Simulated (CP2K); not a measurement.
**PM3 run of C3H8BN (SMILES C=NB(C)C)**

Aim: the energy change on altering one bond length of C3H8BN at PM3, from 2 runs. 

Program for the calculation: CP2K 2026.2.

1 further run of the same task is left out (set aside as unsound or not needed).

### 1 Starting point

C3H8BN: 13 atoms, total charge 0, spin state singlet. SMILES: `C=NB(C)C`. Geometry: relaxed at GFN2-xTB.

Bond lengths: C1–N2 1.239 Å, N2–B3 1.341 Å, B3–C4 1.596 Å, B3–C5 1.596 Å, C1–H6 1.089 Å, C1–H7 1.089 Å, C4–H8 1.087 Å, C4–H9 1.087 Å, C4–H10 1.088 Å, C5–H11 1.087 Å, C5–H12 1.087 Å, C5–H13 1.088 Å. Some angles: C1–N2–B3 178.2°, N2–B3–C4 119.7°, N2–B3–C5 119.8°, C4–B3–C5 120.5°, N2–C1–H6 121.7°, N2–C1–H7 121.8°, B3–C4–H8 111.1°, B3–C4–H9 112.9°, B3–C4–H10 110.0°, B3–C5–H11 113.0°.

### 2 Energy and gradient at PM3

The input, gas.inp:

```
&GLOBAL
  PROJECT_NAME gas
  RUN_TYPE ENERGY_FORCE
  PRINT_LEVEL MEDIUM
&END

&FORCE_EVAL
  METHOD QUICKSTEP
  &DFT
    &QS
      METHOD PM3
      EPS_DEFAULT 1.0E-10
      &SE
        &COULOMB
          CUTOFF [angstrom] 50
          RC_RANGE [angstrom] 0
        &END
        &EXCHANGE
          CUTOFF [angstrom] 50
          RC_RANGE [angstrom] 0
        &END
      &END
    &END
    &POISSON
      PERIODIC NONE
      POISSON_SOLVER ANALYTIC
    &END
    &SCF
      SCF_GUESS ATOMIC
      EPS_SCF 1.0E-07
      MAX_SCF 100
      ADDED_MOS 2
      &DIAGONALIZATION
        ALGORITHM STANDARD
      &END
      &MIXING
        METHOD DIRECT_P_MIXING
        ALPHA 0.4
      &END
    &END
    &PRINT
      &MOMENTS
        PERIODIC F
        REFERENCE COM
        MAX_MOMENT 1
      &END
      &MO ON
        ENERGIES T
        OCCUPATION_NUMBERS T
        NDIGITS 6
        &EACH
          QS_SCF 0
        &END
        ADD_LAST NUMERIC
      &END
      &HIRSHFELD OFF
      &END
    &END
  &END
  &SUBSYS
    &CELL
      ABC 11.9 12.8 11.7
      PERIODIC NONE
    &END
    &COORD
      SCALED T
      C    0.59551218   0.64682070   0.41882906
      N    0.55401303   0.56403711   0.45378376
      B    0.50680042   0.47452148   0.48892735
      C    0.40192479   0.47782617   0.57391368
      C    0.55701387   0.36544180   0.44693932
      H    0.66314496   0.68593086   0.46468205
      H    0.56642731   0.68431836   0.34066496
      H    0.33685504   0.42348164   0.54710598
      H    0.36442563   0.55501680   0.58056667
      H    0.42795420   0.45444258   0.65933504
      H    0.63472395   0.37388242   0.39902906
      H    0.57331303   0.31406914   0.51907265
      H    0.49682731   0.32557773   0.39217436
    &END
  &END
  &PRINT
    &FORCES ON
    &END
  &END
&END
```

Started as:

```console
$ OMP_NUM_THREADS=1 cp2k.psmp -i gas.inp -o gas.out
```

Standard output (excerpt; [...] marks lines left out):

```text
CP2K| version string:                                       CP2K version 2026.2
[...]
 GLOBAL| Method name                                                        CP2K
[...]
 GLOBAL| Run type                                                   ENERGY_FORCE
[...]
                             - Atoms:                                         13
[...]
                             - Spherical basis functions:                     28
[...]
 Number of electrons:                                                         28
[...]
     1 P_Mix/Diag. 0.40E+00    0.0     0.80511045       -17.5873632836 -1.76E+01
[...]
    20 DIIS/Diag.  0.50E-07    0.0     0.00000009       -25.7170192586 -2.63E-13
  *** SCF run converged in    20 steps ***
  Core-core repulsion energy [eV]:                           1916.25958666322435
  Core Hamiltonian energy [eV]:                             -1048.40154698141032
  Two-electron integral energy [eV]:                        -3135.30744474699213
  Electronic energy [eV]:                                   -2616.05526935490616
  Total energy [eV]:                                         -699.79568269168192
  Atomic reference energy [eV]:                               699.09090396946590
  Heat of formation [kcal/mol]:                               -16.25258472225592
[...]
 SE_DIPOLE| Moment [Debye]         -0.63637850      -1.35942655       0.52240440
 SE_DIPOLE| Derivative [a.u.]       0.00000000       0.00000000       0.00000000
 ENERGY| Total FORCE_EVAL ( QS ) energy [hartree]            -25.717019258580372
 FORCES| Atomic forces [hartree/bohr]
 FORCES|   Atom     x               y               z               |f|
 FORCES|      1  1.51999075E-02  3.30770781E-02 -1.32054504E-02   3.87235613E-02
 FORCES|      2 -4.58555333E-03 -1.11574789E-02  5.22241328E-03   1.31449699E-02
 FORCES|      3 -1.45981152E-02 -3.13267196E-02  1.20919912E-02   3.66153598E-02
 FORCES|      4  8.59335582E-03 -4.02551461E-03 -5.85868362E-03   1.11523408E-02
 FORCES|      5 -7.47884486E-03  7.25023397E-03  4.42964463E-03   1.13190443E-02
 FORCES|      6  1.32350175E-03  1.27800906E-03  3.26354906E-04   1.86854798E-03
 FORCES|      7 -5.38833371E-05  1.39223997E-03 -1.26774589E-03   1.88372376E-03
 FORCES|      8 -1.45375999E-03 -2.65041924E-03 -4.00508805E-03   5.01785517E-03
 FORCES|      9 -6.91737794E-04  4.16686673E-03 -1.48762254E-03   4.47820280E-03
 FORCES|     10  3.99560603E-03 -1.17929281E-03  2.52486492E-03   4.87140041E-03
 FORCES|     11  3.58419056E-03  2.29144068E-03 -1.51627816E-03   4.51621765E-03
 FORCES|     12  4.66060206E-04  2.01907416E-04  5.02902962E-03   5.05461350E-03
 FORCES|     13 -4.30072733E-03  6.81649151E-04 -2.28342986E-03   4.91680313E-03
[...]
```

Wall time 1.1 s (1 thread of AMD EPYC 7R43 (Zen 3), shared host); peak memory 0.18 GiB.

### 3 The distorted shape, same level

The input, qs.inp:

```
&FORCE_EVAL
  METHOD QUICKSTEP
  &DFT
    CHARGE 0
    MULTIPLICITY 1
    &QS
      METHOD PM3
      EPS_DEFAULT 1.0E-10
      &SE
        &COULOMB
          CUTOFF [angstrom] 50
          RC_RANGE [angstrom] 0
        &END COULOMB
        &EXCHANGE
          CUTOFF [angstrom] 50
          RC_RANGE [angstrom] 0
        &END EXCHANGE
      &END SE
    &END QS
    &POISSON
      PERIODIC NONE
      POISSON_SOLVER ANALYTIC
    &END POISSON
    &SCF
      SCF_GUESS ATOMIC
      EPS_SCF 1.0E-07
      MAX_SCF 100
      ADDED_MOS 2
      &DIAGONALIZATION
        ALGORITHM STANDARD
      &END DIAGONALIZATION
      &MIXING
        METHOD DIRECT_P_MIXING
        ALPHA 0.4
      &END MIXING
    &END SCF
    ! extra output
    &PRINT
      &MOMENTS
        PERIODIC F
        REFERENCE COM
        MAX_MOMENT 1
      &END MOMENTS
      &MO ON
        ENERGIES T
        OCCUPATION_NUMBERS T
        NDIGITS 6
        &EACH
          QS_SCF 0
        &END EACH
        ADD_LAST NUMERIC
      &END MO
      &HIRSHFELD OFF
      &END HIRSHFELD
    &END PRINT
  &END DFT
  ! atoms, cell and kinds
  &SUBSYS
    ! box in angstrom
    &CELL
      ABC [angstrom] 12.2 12.8 11.7
      PERIODIC NONE
    &END CELL
    &COORD
      SCALED T
      C    0.60427025   0.64682070   0.41882906
      N    0.56379156   0.56403711   0.45378376
      B    0.51773992   0.47452148   0.48892735
      C    0.41544320   0.47782617   0.57391368
      C    0.56671861   0.36544180   0.44693932
      H    0.67023992   0.68593086   0.46468205
      H    0.57590057   0.68431836   0.34066496
      H    0.32976008   0.40446188   0.53772368
      H    0.37886615   0.55501680   0.58056667
      H    0.44083254   0.45444258   0.65933504
      H    0.64251779   0.37388242   0.39902906
      H    0.58261697   0.31406914   0.51907265
      H    0.50801205   0.32557773   0.39217436
    &END COORD
  &END SUBSYS
  &PRINT
    &FORCES ON
    &END FORCES
  &END PRINT
&END FORCE_EVAL
&GLOBAL
  PROJECT_NAME qs
  RUN_TYPE ENERGY_FORCE
  PRINT_LEVEL MEDIUM
&END GLOBAL
```

Started as:

```console
$ OMP_NUM_THREADS=1 cp2k.psmp -i qs.inp -o qs.out
```

Standard output (excerpt; [...] marks lines left out):

```text
CP2K| version string:                                       CP2K version 2026.2
[...]
 GLOBAL| Method name                                                        CP2K
[...]
 GLOBAL| Run type                                                   ENERGY_FORCE
[...]
                             - Atoms:                                         13
[...]
                             - Spherical basis functions:                     28
[...]
 Number of electrons:                                                         28
[...]
     1 P_Mix/Diag. 0.40E+00    0.0     0.79893157       -17.6784311653 -1.77E+01
[...]
    21 DIIS/Diag.  0.62E-07    0.0     0.00000008       -25.6699299292  0.00E+00
  *** SCF run converged in    21 steps ***
  Core-core repulsion energy [eV]:                           1901.00528574694567
  Core Hamiltonian energy [eV]:                             -1045.20789353847408
  Two-electron integral energy [eV]:                        -3108.62341816653998
  Electronic energy [eV]:                                   -2599.51960262174407
  Total energy [eV]:                                         -698.51431687479828
  Atomic reference energy [eV]:                               699.09090396946590
  Heat of formation [kcal/mol]:                                13.29641532930974
[...]
 SE_DIPOLE| Moment [Debye]         -0.71738420      -1.43275358       0.47897856
 SE_DIPOLE| Derivative [a.u.]       0.00000000       0.00000000       0.00000000
 ENERGY| Total FORCE_EVAL ( QS ) energy [hartree]            -25.669929929215982
[...]
```

Wall time 1.1 s (1 thread of AMD EPYC 7R43 (Zen 3), shared host); peak memory 0.18 GiB.

### 4 Outcome

At PM3:

```
                                                         quantity           value
                                        first shape: total energy    -25.71702 Eh
                                       first shape: dipole moment          1.59 D
                                         first shape: HOMO energy        -9.60 eV
                                         first shape: LUMO energy         0.70 eV
                                       first shape: HOMO–LUMO gap        10.30 eV
           first shape: heat of formation at this unrelaxed shape  -16.3 kcal/mol
                            first shape: largest force on an atom      1.991 eV/Å
                                    distorted shape: total energy    -25.66993 Eh
                                   distorted shape: dipole moment          1.67 D
                                     distorted shape: HOMO energy        -9.60 eV
                                     distorted shape: LUMO energy         0.66 eV
                                   distorted shape: HOMO–LUMO gap        10.26 eV
       distorted shape: heat of formation at this unrelaxed shape   13.3 kcal/mol
                        distorted shape: largest force on an atom      5.063 eV/Å
energy change with the C4–H8 bond stretched from 1.087 to 1.468 Å        1.281 eV
```

In words: With the C4–H8 bond stretched from 1.087 to 1.468 Å the energy rises by 1.28 eV (124 kJ/mol). The first shape isn't relaxed at this level, so the change isn't measured from a minimum. The largest force (first shape) is 1.99 eV/Å: the shape isn't a stationary point for this species at this level.
